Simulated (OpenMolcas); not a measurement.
# C5H10O2 (SMILES CCCCC(=O)O): a chain of runs

Wanted: the energy (HF/ANO-R1), then the vertical excitations (CASSCF(10,10)/ANO-R1), then the excited states (CASPT2(10,10)/ANO-R1) of C5H10O2. 

Program for the calculation: OpenMolcas 26.06.

## (1) The molecule

The species is C5H10O2 (17 atoms), meant as a singlet with charge 0. SMILES: `CCCCC(=O)O`. Geometry: relaxed at GFN2-xTB. This is one conformer, not always the lowest.

Bond lengths: C1–C2 1.523 Å, C2–C3 1.527 Å, C3–C4 1.527 Å, C4–C5 1.507 Å, C5–O6 1.201 Å, C5–O7 1.342 Å, C1–H8 1.087 Å, C1–H9 1.087 Å, C1–H10 1.088 Å, C2–H11 1.091 Å, C2–H12 1.093 Å, C3–H13 1.092 Å, C3–H14 1.091 Å, C4–H15 1.091 Å, C4–H16 1.094 Å, O7–H17 0.970 Å. Some angles: C1–C2–C3 111.6°, C2–C3–C4 112.0°, C3–C4–C5 112.2°, C4–C5–O6 126.2°, C4–C5–O7 111.5°, O6–C5–O7 122.3°, C1–C2–H11 109.4°, C1–C2–H12 109.4°, C3–C2–H11 109.1°, C3–C2–H12 109.4°.

## (2) A single-point energy at HF/ANO-R1 (sfX2C, RICD fitting) (run 1)

step1.input reads:

```
* C5H10O2 Hartree-Fock

&GATEWAY
 Coord
 17
 bohr
 C     -2.71247508    -1.34195121     3.61752162
 C     -1.48003350     0.23011195     1.54460544
 C     -0.51247483    -1.42693220    -0.61075948
 C      0.66476786     0.13859251    -2.73021961
 C      3.13386511     1.32564288    -1.94972493
 O      4.57011366     0.52823514    -0.38399235
 O      3.61071860     3.43472841    -3.27451743
 H     -1.36326732    -2.67910252     4.40117214
 H     -3.38550104    -0.13347136     5.13682363
 H     -4.31156133    -2.39702310     2.87056957
 H      0.09962636     1.29217583     2.33868726
 H     -2.85061406     1.58704869     0.80534458
 H     -2.07357758    -2.53622033    -1.37868749
 H      0.90990313    -2.72925585     0.11935510
 H     -0.60783041     1.63051239    -3.36575341
 H      1.07990289    -1.06967947    -4.35494944
 H      5.22845645     4.14662604    -2.78549410
 Basis=ANO-R1
 Group=NoSym
 RICD

&SEWARD

&SCF
 PrOrbitals=1 1
```

Started as:

```
$ export MOLCAS_MEM=1860
$ pymolcas step1.input > step1.log
```

The log of the run:

```text
--- Start Module: gateway ---
[...]
--- Stop Module: gateway /rc=_RC_ALL_IS_WELL_ ---
--- Start Module: seward ---
[...]
      Basis functions          148
--- Stop Module: seward /rc=_RC_ALL_IS_WELL_ ---
[...]
--- Start Module: scf ---
[...]
       Convergence after  12 Iterations
[...]
::    Total SCF energy                               -345.2085026757
[...]
      Total spin, S                                     0.0000000000
[...]
      Total electronic charge=   56.000000
      Total            charge=   -0.000000
[...]
      Dipole Moment (debye):
      Origin of the operator (angstrom)=    0.5840    0.2467   -0.2916
                   X= -1.1059E+00               Y=  6.0908E-01               Z= -1.1485E+00           Total=  1.7068E+00
      Quadrupole Moment (debye*angstrom):
[...]
--- Stop Module: scf /rc=_RC_ALL_IS_WELL_ ---
[...]
```

Wall time 15 s (1 thread of Arm Neoverse V2, shared host); peak memory 0.11 GiB.

## (3) The vertical excitations at CASSCF(10,10)/ANO-R1 (sfX2C, RICD fitting, 3 states averaged) (run 2)

step2.inp reads:

```
&GATEWAY
  Coord
  17
  bohr
  C     -2.71247508    -1.34195121     3.61752162
  C     -1.48003350     0.23011195     1.54460544
  C     -0.51247483    -1.42693220    -0.61075948
  C      0.66476786     0.13859251    -2.73021961
  C      3.13386511     1.32564288    -1.94972493
  O      4.57011366     0.52823514    -0.38399235
  O      3.61071860     3.43472841    -3.27451743
  H     -1.36326732    -2.67910252     4.40117214
  H     -3.38550104    -0.13347136     5.13682363
  H     -4.31156133    -2.39702310     2.87056957
  H      0.09962636     1.29217583     2.33868726
  H     -2.85061406     1.58704869     0.80534458
  H     -2.07357758    -2.53622033    -1.37868749
  H      0.90990313    -2.72925585     0.11935510
  H     -0.60783041     1.63051239    -3.36575341
  H      1.07990289    -1.06967947    -4.35494944
  H      5.22845645     4.14662604    -2.78549410
  Basis
  ANO-R1
  Group
  NoSym
  RICD

&SEWARD

&RASSCF
  FileOrb
  $CurrDir/step1.ScfOrb
  Spin
  1
  Nactel
  10 0 0
  Inactive
  23
  Ras2
  10
  CIRoot
  3 3 1
  OrbListing
  Nothing
  OrbAppear
  Compact
```

Started as:

```
$ export MOLCAS_MEM=1860
$ pymolcas step2.inp > step2.log
```

The log of the run:

```text
--- Start Module: gateway ---
[...]
--- Stop Module: gateway /rc=_RC_ALL_IS_WELL_ ---
--- Start Module: seward ---
[...]
      Basis functions          148
--- Stop Module: seward /rc=_RC_ALL_IS_WELL_ ---
[...]
--- Start Module: rasscf ---
[...]
      Number of active orbitals                 10
[...]
      Spin quantum number                      0.0
[...]
      Active orbitals                           10
[...]
      Number of CSFs                         19404
[...]
      Number of root(s) required                 3
[...]
      Convergence after 58 iterations
[...]
      printout of CI-coefficients larger than  0.05 for root  1
      energy=    -345.298507
      conf/sym  1111111111     Coeff  Weight
             1  2222200000   0.93927 0.88224
            21  2u2220000d  -0.23330 0.05443
           104  2220202000  -0.05774 0.00333
           176  2202200002  -0.05360 0.00287
           191  2ud2200002   0.06570 0.00432
           221  2022200002  -0.10618 0.01127
[...]
      Natural orbitals and occupation numbers for root  1
      sym 1:   1.975601   1.938097   1.980127   1.982735   1.989857   0.002960   0.019619   0.011203   0.028259   0.071541
      Natural orbitals and occupation numbers for root  2
      sym 1:   1.970786   1.984089   1.995882   1.977630   1.003213   0.000942   0.021377   0.012405   0.026310   1.007367
      Natural orbitals and occupation numbers for root  3
      sym 1:   1.966345   1.901787   1.965928   1.979591   1.076090   0.929120   0.018008   0.009080   0.029351   0.124699
      ************************************************************************************************************************
      *                                                    Final results                                                     *
[...]
::    RASSCF root number  1 Total energy:   -345.29850685
::    RASSCF root number  2 Total energy:   -345.08365385
::    RASSCF root number  3 Total energy:   -345.01884472
[...]
      Total electronic charge=   56.000000
      Total            charge=   -0.000000
[...]
      Dipole Moment (debye):
      Origin of the operator (angstrom)=    0.5840    0.2467   -0.2916
                   X= -4.8291E+00               Y= -5.2351E+00               Z=  1.2110E+00           Total=  7.2245E+00
      Quadrupole Moment (debye*angstrom):
[...]
--- Stop Module: rasscf /rc=_RC_ALL_IS_WELL_ ---
[...]
```

It took 94 s on 1 thread of Arm Neoverse V2, shared host; peak memory 0.11 GiB.

The roots found:

```
excited state  energy (eV)
            1        5.846
            2        7.610
```

## (4) The excited states at CASPT2(10,10)/ANO-R1 (sfX2C, RICD fitting, ipea shift 0.25 Eh, pt2 variant MS, 3 states averaged) (run 3)

step3.input reads:

```
* C5H10O2 CASPT2
&gateway
coord
17
bohr
C     -2.71247508    -1.34195121     3.61752162
C     -1.48003350     0.23011195     1.54460544
C     -0.51247483    -1.42693220    -0.61075948
C      0.66476786     0.13859251    -2.73021961
C      3.13386511     1.32564288    -1.94972493
O      4.57011366     0.52823514    -0.38399235
O      3.61071860     3.43472841    -3.27451743
H     -1.36326732    -2.67910252     4.40117214
H     -3.38550104    -0.13347136     5.13682363
H     -4.31156133    -2.39702310     2.87056957
H      0.09962636     1.29217583     2.33868726
H     -2.85061406     1.58704869     0.80534458
H     -2.07357758    -2.53622033    -1.37868749
H      0.90990313    -2.72925585     0.11935510
H     -0.60783041     1.63051239    -3.36575341
H      1.07990289    -1.06967947    -4.35494944
H      5.22845645     4.14662604    -2.78549410
basis
ANO-R1
group
NoSym
ricd
&seward
&rasscf
fileorb
$CurrDir/step2.RasOrb
spin
1
nactel
10 0 0
inactive
23
ras2
10
ciroot
3 3 1
orblisting
Nothing
orbappear
Compact
&caspt2
multistate
all
imaginary
0.2
&rassi
nrofjobiphs
1 all
iphnames
JOBMIX
ejob
```

Started as:

```
$ export MOLCAS_MEM=1860
$ pymolcas step3.input > step3.log
```

The log of the run:

```text
--- Start Module: gateway ---
[...]
      Basis functions          148
[...]
      Number of active orbitals                 10
[...]
      Spin quantum number                      0.0
[...]
      Active orbitals                           10
[...]
      Number of CSFs                         19404
[...]
      Number of root(s) required                 3
[...]
      Convergence after  8 iterations
[...]
      printout of CI-coefficients larger than  0.05 for root  1
      energy=    -345.298508
      conf/sym  1111111111     Coeff  Weight
             1  2222200000   0.93927 0.88224
            21  2u2220000d  -0.23331 0.05443
           104  2220202000  -0.05774 0.00333
           176  2202200002  -0.05361 0.00287
           191  2ud2200002   0.06570 0.00432
           221  2022200002  -0.10617 0.01127
[...]
      Natural orbitals and occupation numbers for root  1
      sym 1:   1.975601   1.938099   1.980127   1.982734   1.989856   0.002961   0.019619   0.011203   0.028259   0.071540
      Natural orbitals and occupation numbers for root  2
      sym 1:   1.970786   1.984089   1.995882   1.977629   1.003211   0.000942   0.021378   0.012405   0.026310   1.007368
      Natural orbitals and occupation numbers for root  3
      sym 1:   1.966344   1.901738   1.965923   1.979591   1.076126   0.929083   0.018008   0.009081   0.029351   0.124755
      ************************************************************************************************************************
      *                                                    Final results                                                     *
[...]
::    RASSCF root number  1 Total energy:   -345.29850774
::    RASSCF root number  2 Total energy:   -345.08365442
[...]
      Dipole Moment (debye):
      Origin of the operator (angstrom)=    0.5840    0.2467   -0.2916
                   X= -4.8295E+00               Y= -5.2351E+00               Z=  1.2107E+00           Total=  7.2247E+00
      Quadrupole Moment (debye*angstrom):
[...]
--- Start Module: caspt2 ---
[...]
::    MS-CASPT2 Root  3     Total energy:   -346.01255279
[...]
::    RASSI State    1     Total energy:    -346.29936938402295
::    RASSI State    2     Total energy:    -346.07498931431996
::    RASSI State    3     Total energy:    -346.01255279144300
[...]
  SPIN-FREE ENERGIES:
  (Shifted by EMIN (a.u.) =       -346.2993693840)
 SF State       Relative EMIN(au)   Rel lowest level(eV)    D:o, cm**(-1)
     1             0.0000000000        0.0000000000              0.0000
     2             0.2243800697        6.1056927426          49245.7331
     3             0.2868165926        7.8046770824          62948.9659
[...]
```

Run time: 1.7 min. Hardware: 1 thread of Arm Neoverse V2, shared host; peak memory 0.23 GiB.

The roots found:

```
excited state  energy (eV)  strength
            1        6.106    0.0010
            2        7.805    0.0847
```

## (5) Outcome

| quantity | value |
| --- | --- |
| run 1, HF/ANO-R1: total energy | -345.20850 Eh |
| run 1, HF/ANO-R1: dipole moment | 1.71 D |
| run 1, HF/ANO-R1: HOMO energy | -12.05 eV |
| run 1, HF/ANO-R1: LUMO energy | 3.41 eV |
| run 1, HF/ANO-R1: HOMO–LUMO gap | 15.46 eV |
| run 2, CASSCF(10,10)/ANO-R1: energy of the lowest of 3 roots | -345.29851 Eh |
| run 2, CASSCF(10,10)/ANO-R1: dipole moment (CASSCF density) | 1.37 D |
| run 2, CASSCF(10,10)/ANO-R1: lowest excitation energy within this active space | 5.85 eV |
| run 3, CASPT2(10,10)/ANO-R1: energy of the lowest of 3 roots | -346.29937 Eh |
| run 3, CASPT2(10,10)/ANO-R1: dipole moment (CASSCF density) | 1.37 D |
| run 3, CASPT2(10,10)/ANO-R1: lowest excitation energy within this active space | 6.11 eV |

What this shows: Mulliken charges (run 1, HF/ANO-R1) run from -0.42 on O6 to +0.52 on C5. The orbitals (run 2, CASSCF(10,10)/ANO-R1) are averaged over several states, so each root lies above its own optimum (it can stand above Hartree-Fock), and forces and dipoles share that bias. The orbitals (run 3, CASPT2(10,10)/ANO-R1) are averaged over several states, so each root lies above its own optimum (it can stand above Hartree-Fock), and forces and dipoles share that bias. The brightest of the 2 transitions from the ground state lies at 7.80 eV (159 nm, f = 0.085); the lowest, at 6.11 eV, has f = 0.001. The basis has no diffuse functions, so Rydberg states are missing or pushed up, and the true lowest state may lie lower.
